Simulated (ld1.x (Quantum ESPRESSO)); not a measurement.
# Pseudopotential generation for Cu: ultrasoft, LDA (PW92), part 2 of 2

Task: generate the file, and judge it by its errors in other configurations, its logarithmic derivatives, its ghosts and its cutoff.

ld1.x (Quantum ESPRESSO) 7.5; LDA (PW92), scalar-relativistic. Earlier steps stand in the parts before.

**3. Testing the new file in other configurations**

File Cu.test.in:

```
 &input
   title='Cu', zed=29., rel=1, dft='PW', iswitch=2,
   config='[Ar] 3d10 4s1 4p0'
 /
 &test
   file_pseudo='Cu.UPF', nconf=10,
   configts(1)='3s2 3p6 3d10 4s1 4p0',
   configts(2)='3s2 3p6 3d10 4s0 4p0',
   configts(3)='3s2 3p6 3d9 4s0 4p0',
   configts(4)='3s2 3p6 3d8 4s0 4p0',
   configts(5)='3s2 3p5 3d10 4s1 4p0',
   configts(6)='3s2 3p6 3d9 4s1 4p0',
   configts(7)='3s2 3p6 3d10 4s0 4p1',
   configts(8)='3s2 3p6 3d10 4s0.5 4p0',
   configts(9)='3s2 3p6 3d10 4s1 4p0', lsdts(9)=1,
   configts(10)='3s2 3p6 3d9 4s0 4p0', lsdts(10)=1
 /
```

On the command line:

```bash
$ ld1.x < Cu.test.in > Cu.test.out
```

Cu.test.out, the pseudopotential blocks, each with the warnings that came before it:

```text
     ---------------------- Testing the pseudopotential ----------------------

     Cu
     scalar relativistic calculation

     atomic number is 29.00   valence charge is 19.00
     dft =PW   lsd =0 sic =0 latt =0  beta=0.20 tr2=1.0E-14
     mesh =1199 r(mesh) = 100.25372 xmin = -7.00 dx = 0.01250

     n l     nl             e AE (Ry)        e PS (Ry)    De AE-PS (Ry)
     1 0     3S   1( 2.00)       -8.38986       -8.46557        0.07571  !
     2 1     3P   1( 6.00)       -5.29423       -5.37066        0.07643  !
     3 2     3D   1(10.00)       -0.39130       -0.46626        0.07496  !
     2 0     4S   1( 1.00)       -0.35707       -0.27358       -0.08348  !
     3 1     4P   1( 0.00)       -0.05745       -0.06069        0.00324

     eps = 2.5E-15  iter = 20

     Etot =   -3304.526658 Ry,   -1652.263329 Ha,  -44960.375630 eV
     Etotps =  -413.508555 Ry,    -206.754277 Ha,   -5626.070497 eV

     Ekin =     161.120530 Ry,      80.560265 Ha,    2192.156486 eV
     Encl =    -972.305848 Ry,    -486.152924 Ha,  -13228.894988 eV
     Ehrt =     352.552734 Ry,     176.276367 Ha,    4796.724313 eV
     Ecxc =     -58.615265 Ry,     -29.307632 Ha,    -797.501302 eV
     (Ecc =     -17.174447 Ry,      -8.587224 Ha,    -233.670256 eV)
     Epseu=     103.739294 Ry,      51.869647 Ha,    1411.444993 eV

     ---------------------- End of pseudopotential test ----------------------

     ---------------------- Testing the pseudopotential ----------------------

     Cu
     [...]
     n l     nl             e AE (Ry)        e PS (Ry)    De AE-PS (Ry)
     1 0     3S   1( 2.00)       -9.02830       -9.02284       -0.00546  !
     2 1     3P   1( 6.00)       -5.93485       -5.93217       -0.00269
     3 2     3D   1(10.00)       -1.02948       -1.02816       -0.00132
     2 0     4S   1( 0.00)       -0.89312       -0.71455       -0.17857  !
     3 1     4P   1( 0.00)       -0.48709       -0.41475       -0.07234  !

     eps = 8.2E-16  iter = 13

     Etot =   -3303.907250 Ry,   -1651.953625 Ha,  -44951.948146 eV
     Etotps =  -413.017285 Ry,    -206.508642 Ha,   -5619.386428 eV
     dEtot_ae =       0.619409 Ry
     dEtot_ps =       0.491270 Ry,   Delta E=       0.128139 Ry

     [...]
     ---------------------- End of pseudopotential test ----------------------

     ---------------------- Testing the pseudopotential ----------------------

     Cu
     [...]
     n l     nl             e AE (Ry)        e PS (Ry)    De AE-PS (Ry)
     1 0     3S   1( 2.00)      -10.27484      -10.28262        0.00779  !
     2 1     3P   1( 6.00)       -7.17158       -7.17591        0.00432
     3 2     3D   1( 9.00)       -2.20390       -2.20786        0.00396
     2 0     4S   1( 0.00)       -1.65698       -1.38813       -0.26885  !
     3 1     4P   1( 0.00)       -1.13058       -0.98895       -0.14164  !

     eps = 5.1E-15  iter = 14

     Etot =   -3302.313118 Ry,   -1651.156559 Ha,  -44930.258882 eV
     Etotps =  -411.422870 Ry,    -205.711435 Ha,   -5597.693306 eV
     dEtot_ae =       2.213540 Ry
     dEtot_ps =       2.085685 Ry,   Delta E=       0.127855 Ry

     [...]
     ---------------------- End of pseudopotential test ----------------------

     BEWARE! Errors in PS-KS equations
     Warning: n=1, l=0 expected 0 nodes, found 1
     Warning: n=2, l=0 expected 1 nodes, found 4
     Warning: n=2, l=1 expected 0 nodes, found 1
     ---------------------- Testing the pseudopotential ----------------------

     Cu
     [...]
     n l     nl             e AE (Ry)        e PS (Ry)    De AE-PS (Ry)
     1 0     3S   1( 2.00)      -11.77179      -11.77179        0.00000
     2 1     3P   1( 6.00)       -8.65320       -7.12576       -1.52744  !
     3 2     3D   1( 8.00)       -3.61999       -0.53783       -3.08216  !
     2 0     4S   1( 0.00)       -2.54454       -2.54454        0.00000
     3 1     4P   1( 0.00)       -1.91174       -1.91174        0.00000

     eps = 1.0E-15  iter = 31

     Etot =   -3299.419527 Ry,   -1649.709763 Ha,  -44890.889567 eV
     Etotps =   -87.775224 Ry,     -43.887612 Ha,   -1194.242759 eV
     dEtot_ae =       5.107131 Ry
     dEtot_ps =     325.733331 Ry,   Delta E=    -320.626199 Ry

     [...]
     ---------------------- End of pseudopotential test ----------------------

     ---------------------- Testing the pseudopotential ----------------------

     Cu
     [...]
     n l     nl             e AE (Ry)        e PS (Ry)    De AE-PS (Ry)
     1 0     3S   1( 2.00)       -9.55449       -9.64886        0.09437  !
     2 1     3P   1( 5.00)       -6.44917       -6.53730        0.08812  !
     3 2     3D   1(10.00)       -1.47073       -1.56329        0.09256  !
     2 0     4S   1( 1.00)       -1.03094       -0.86614       -0.16480  !
     3 1     4P   1( 0.00)       -0.58355       -0.53188       -0.05166  !

     eps = 1.4E-15  iter = 18

     Etot =   -3298.685955 Ry,   -1649.342978 Ha,  -44880.908818 eV
     Etotps =  -407.582575 Ry,    -203.791287 Ha,   -5545.443434 eV
     dEtot_ae =       5.840703 Ry
     dEtot_ps =       5.925980 Ry,   Delta E=      -0.085277 Ry

     [...]
     ---------------------- End of pseudopotential test ----------------------

     ---------------------- Testing the pseudopotential ----------------------

     Cu
     [...]
     n l     nl             e AE (Ry)        e PS (Ry)    De AE-PS (Ry)
     1 0     3S   1( 2.00)       -9.47312       -9.57568        0.10256  !
     2 1     3P   1( 6.00)       -6.36923       -6.46531        0.09609  !
     3 2     3D   1( 9.00)       -1.41168       -1.50332        0.09164  !
     2 0     4S   1( 1.00)       -1.02369       -0.86212       -0.16157  !
     3 1     4P   1( 0.00)       -0.58057       -0.53024       -0.05033  !

     eps = 2.4E-15  iter = 19

     Etot =   -3303.651818 Ry,   -1651.825909 Ha,  -44948.472821 eV
     Etotps =  -412.550657 Ry,    -206.275328 Ha,   -5613.037631 eV
     dEtot_ae =       0.874840 Ry
     dEtot_ps =       0.957898 Ry,   Delta E=      -0.083058 Ry

     [...]
     ---------------------- End of pseudopotential test ----------------------

     ---------------------- Testing the pseudopotential ----------------------

     Cu
     [...]
     n l     nl             e AE (Ry)        e PS (Ry)    De AE-PS (Ry)
     1 0     3S   1( 2.00)       -8.54424       -8.59342        0.04918  !
     2 1     3P   1( 6.00)       -5.44964       -5.50089        0.05125  !
     3 2     3D   1(10.00)       -0.54434       -0.59599        0.05165  !
     2 0     4S   1( 0.00)       -0.46407       -0.35563       -0.10844  !
     3 1     4P   1( 1.00)       -0.13615       -0.12446       -0.01170  !

     eps = 8.5E-15  iter = 24

     Etot =   -3304.213952 Ry,   -1652.106976 Ha,  -44956.121042 eV
     Etotps =  -413.287382 Ry,    -206.643691 Ha,   -5623.061288 eV
     dEtot_ae =       0.312706 Ry
     dEtot_ps =       0.221173 Ry,   Delta E=       0.091534 Ry

     [...]
     ---------------------- End of pseudopotential test ----------------------

     ---------------------- Testing the pseudopotential ----------------------

     Cu
     [...]
     n l     nl             e AE (Ry)        e PS (Ry)    De AE-PS (Ry)
     1 0     3S   1( 2.00)       -8.69366       -8.73100        0.03734  !
     2 1     3P   1( 6.00)       -5.59907       -5.63786        0.03880  !
     3 2     3D   1(10.00)       -0.69561       -0.73391        0.03831  !
     2 0     4S   1( 0.50)       -0.61662       -0.48961       -0.12701  !
     3 1     4P   1( 0.00)       -0.26077       -0.23292       -0.02785  !

     eps = 9.6E-15  iter = 23

     Etot =   -3304.284200 Ry,   -1652.142100 Ha,  -44957.076812 eV
     Etotps =  -413.318519 Ry,    -206.659259 Ha,   -5623.484927 eV
     dEtot_ae =       0.242459 Ry
     dEtot_ps =       0.190036 Ry,   Delta E=       0.052423 Ry

     [...]
     ---------------------- End of pseudopotential test ----------------------

     ---------------------- Testing the pseudopotential ----------------------

     Cu
     [...]
     n l     nl             e AE (Ry)        e PS (Ry)    De AE-PS (Ry)
     1 0     3S   1( 1.00)       -8.38405       -8.45828        0.07423  !
     2 1     3P   1( 3.00)       -5.28906       -5.36383        0.07477  !
     3 2     3D   1( 5.00)       -0.39214       -0.46387        0.07173  !
     2 0     4S   1( 1.00)       -0.38067       -0.29463       -0.08605  !
     3 1     4P   1( 0.00)       -0.07233       -0.07419        0.00186
     1 0     3S   2( 1.00)       -8.38603       -8.46147        0.07544  !
     2 1     3P   2( 3.00)       -5.28980       -5.36617        0.07637  !
     3 2     3D   2( 5.00)       -0.38084       -0.45735        0.07652  !
     2 0     4S   2( 0.00)       -0.32150       -0.23831       -0.08319  !
     3 1     4P   2( 0.00)       -0.03463       -0.03696        0.00233

     eps = 6.0E-15  iter = 23

     Etot =   -3304.541259 Ry,   -1652.270630 Ha,  -44960.574283 eV
     Etotps =  -413.522393 Ry,    -206.761196 Ha,   -5626.258775 eV
     dEtot_ae =      -0.014601 Ry
     dEtot_ps =      -0.013838 Ry,   Delta E=      -0.000763 Ry

     [...]
     ---------------------- End of pseudopotential test ----------------------

     ---------------------- Testing the pseudopotential ----------------------

     Cu
     [...]
     n l     nl             e AE (Ry)        e PS (Ry)    De AE-PS (Ry)
     1 0     3S   1( 1.00)      -10.31395      -10.32267        0.00872  !
     2 1     3P   1( 3.00)       -7.20971       -7.21632        0.00661  !
     3 2     3D   1( 5.00)       -2.23878       -2.24325        0.00447
     2 0     4S   1( 0.00)       -1.66664       -1.39542       -0.27122  !
     3 1     4P   1( 0.00)       -1.13698       -0.99390       -0.14308  !
     1 0     3S   2( 1.00)      -10.23130      -10.23737        0.00607  !
     2 1     3P   2( 3.00)       -7.12917       -7.13102        0.00184
     3 2     3D   2( 4.00)       -2.16534       -2.16854        0.00320
     2 0     4S   2( 0.00)       -1.64639       -1.38036       -0.26604  !
     3 1     4P   2( 0.00)       -1.12356       -0.98361       -0.13994  !

     eps = 5.2E-15  iter = 17

     Etot =   -3302.331479 Ry,   -1651.165739 Ha,  -44930.508689 eV
     Etotps =  -411.441543 Ry,    -205.720772 Ha,   -5597.947376 eV
     dEtot_ae =       2.195180 Ry
     dEtot_ps =       2.067011 Ry,   Delta E=       0.128168 Ry

     [...]
     ---------------------- End of pseudopotential test ----------------------
```

1 test gave no usable energy difference (3s2 3p6 3d8 4s0 4p0).

Energies count from the reference configuration 3s2 3p6 3d10 4s1 4p0; the error is all-electron less pseudo. Spin-polarised rows fill open shells by Hund's rule and count from the unpolarised reference.

| valence configuration | charge | ΔE all-electron (eV) | error AE − PS (meV) |
| --- | --- | --- | --- |
| 3s2 3p6 3d10 4s0 4p0 | +1 | 8.427 | +1743 |
| 3s2 3p6 3d9 4s0 4p0 | +2 | 30.117 | +1740 |
| 3s2 3p5 3d10 4s1 4p0 | +1 | 79.467 | -1160 |
| 3s2 3p6 3d9 4s1 4p0 | +1 | 11.903 | -1130 |
| 3s2 3p6 3d10 4s0 4p1 | 0 | 4.255 | +1245 |
| 3s2 3p6 3d10 4s0.5 4p0 | +0.5 | 3.299 | +713 |
| 3s2 3p6 3d10 4s1 4p0 (spin-polarised) | 0 | -0.199 | -10 |
| 3s2 3p6 3d9 4s0 4p0 (spin-polarised) | +2 | 29.867 | +1744 |

**4. Scattering by logarithmic derivatives**

Taken from the files of the generation run. The phase is arctan(r·u′/u) with u = r·R, unwrapped, with energies in Ry. A pole is an energy at which the radial function vanishes at the test radius. The pseudo phase is shifted by a multiple of π to meet the all-electron one at the reference energy. Levels narrower than the energy grid can be missing from the poles. Left out: s, p, where the overlap operator is not positive , so their phases aren't trusted. The last column is the largest difference on the grid between −1 and +1 Ry.

```tsv
channel	radius (bohr)	reference (Ry)	poles AE	poles PS	window around the reference with phases within 0.05 rad (Ry)	largest difference near zero (rad)
d	1.59	-0.39	0.41	0.34	not even at the reference energy	0.236
```

Phases (rad) along the scan:

```tsv
E (Ry)	d AE	d PS
-10.00	1.377	1.376
-9.52	1.372	1.371
-9.04	1.367	1.366
-8.56	1.361	1.360
-8.08	1.355	1.354
-7.60	1.349	1.347
-7.12	1.341	1.340
-6.64	1.333	1.332
-6.16	1.324	1.323
-5.68	1.314	1.312
-5.20	1.302	1.300
-4.72	1.289	1.286
-4.24	1.272	1.269
-3.76	1.252	1.248
-3.28	1.226	1.221
-2.80	1.191	1.184
-2.32	1.141	1.129
-1.84	1.057	1.037
-1.36	0.887	0.839
-0.88	0.373	0.198
-0.40	-0.893	-1.036
0.08	-1.431	-1.471
0.56	-1.613	-1.632
1.04	-1.710	-1.722
1.52	-1.778	-1.788
2.00	-1.837	-1.846
2.48	-1.895	-1.904
2.96	-1.959	-1.970
3.44	-2.036	-2.051
3.92	-2.137	-2.158
4.40	-2.278	-2.310
4.88	-2.488	-2.537
```

**5. Plane-wave convergence, by spherical Bessel functions**

This step uses the generator's waves and projectors in a separate script. Basis: spherical Bessel functions vanishing at 20 bohr, q² up to the cutoff; potential fixed at the reference.

Even at 400 Ry an occupied level stays 54 mRy from its reference, so no cutoffs are read; the levels have long settled, so the basis size isn't the cause: the level found isn't the valence state, or the test fails for this file. The overlap operator is not positive in s, p (lowest eigenvalue -1.902), so the test is not defined there. The ghost test is not conclusive.

**6. What came out**

The summary covers parts 1 to 2.

```
                                                quantity                                                  value
                                                 cutoffs                                         not determined
                                            bound ghosts                                         not determined
                       largest miss of a reference level                                          1136 meV (4s)
         largest test error (AE − PS), unpolarised tests  +1743 meV, for 3s2 3p6 3d10 4s0 4p0 (1 test unsolved)
largest phase difference near zero energy, channels read                                              0.236 rad
         lowest eigenvalue of the overlap (Bessel basis)                                             -1.902 (p)
```

**Reading.** The overlap operator is not positive definite in s, p, so a plane-wave run would break down once the basis is large enough. Already in the reference configuration the 4s level is off by 1136 meV. The worst unpolarised test, 3s2 3p6 3d10 4s0 4p0, is off by 1743 meV on 8.4 eV; by total energies transferability rates as poor. Of the tests 1 gave no usable energy difference, which is a warning in itself. Even at 400 Ry an occupied level stays 54 mRy from its reference, so no cutoffs are read; the levels have long settled, so the basis size isn't the cause: the level found isn't the valence state, or the test fails for this file. Ghosts could not be judged. Near zero energy the largest phase difference among the channels read is 0.24 rad, in the d channel. All of this concerns the isolated atom, not yet a solid.

Timing: the run behind this took 2.4 s of wall time on one thread (processor not recorded).
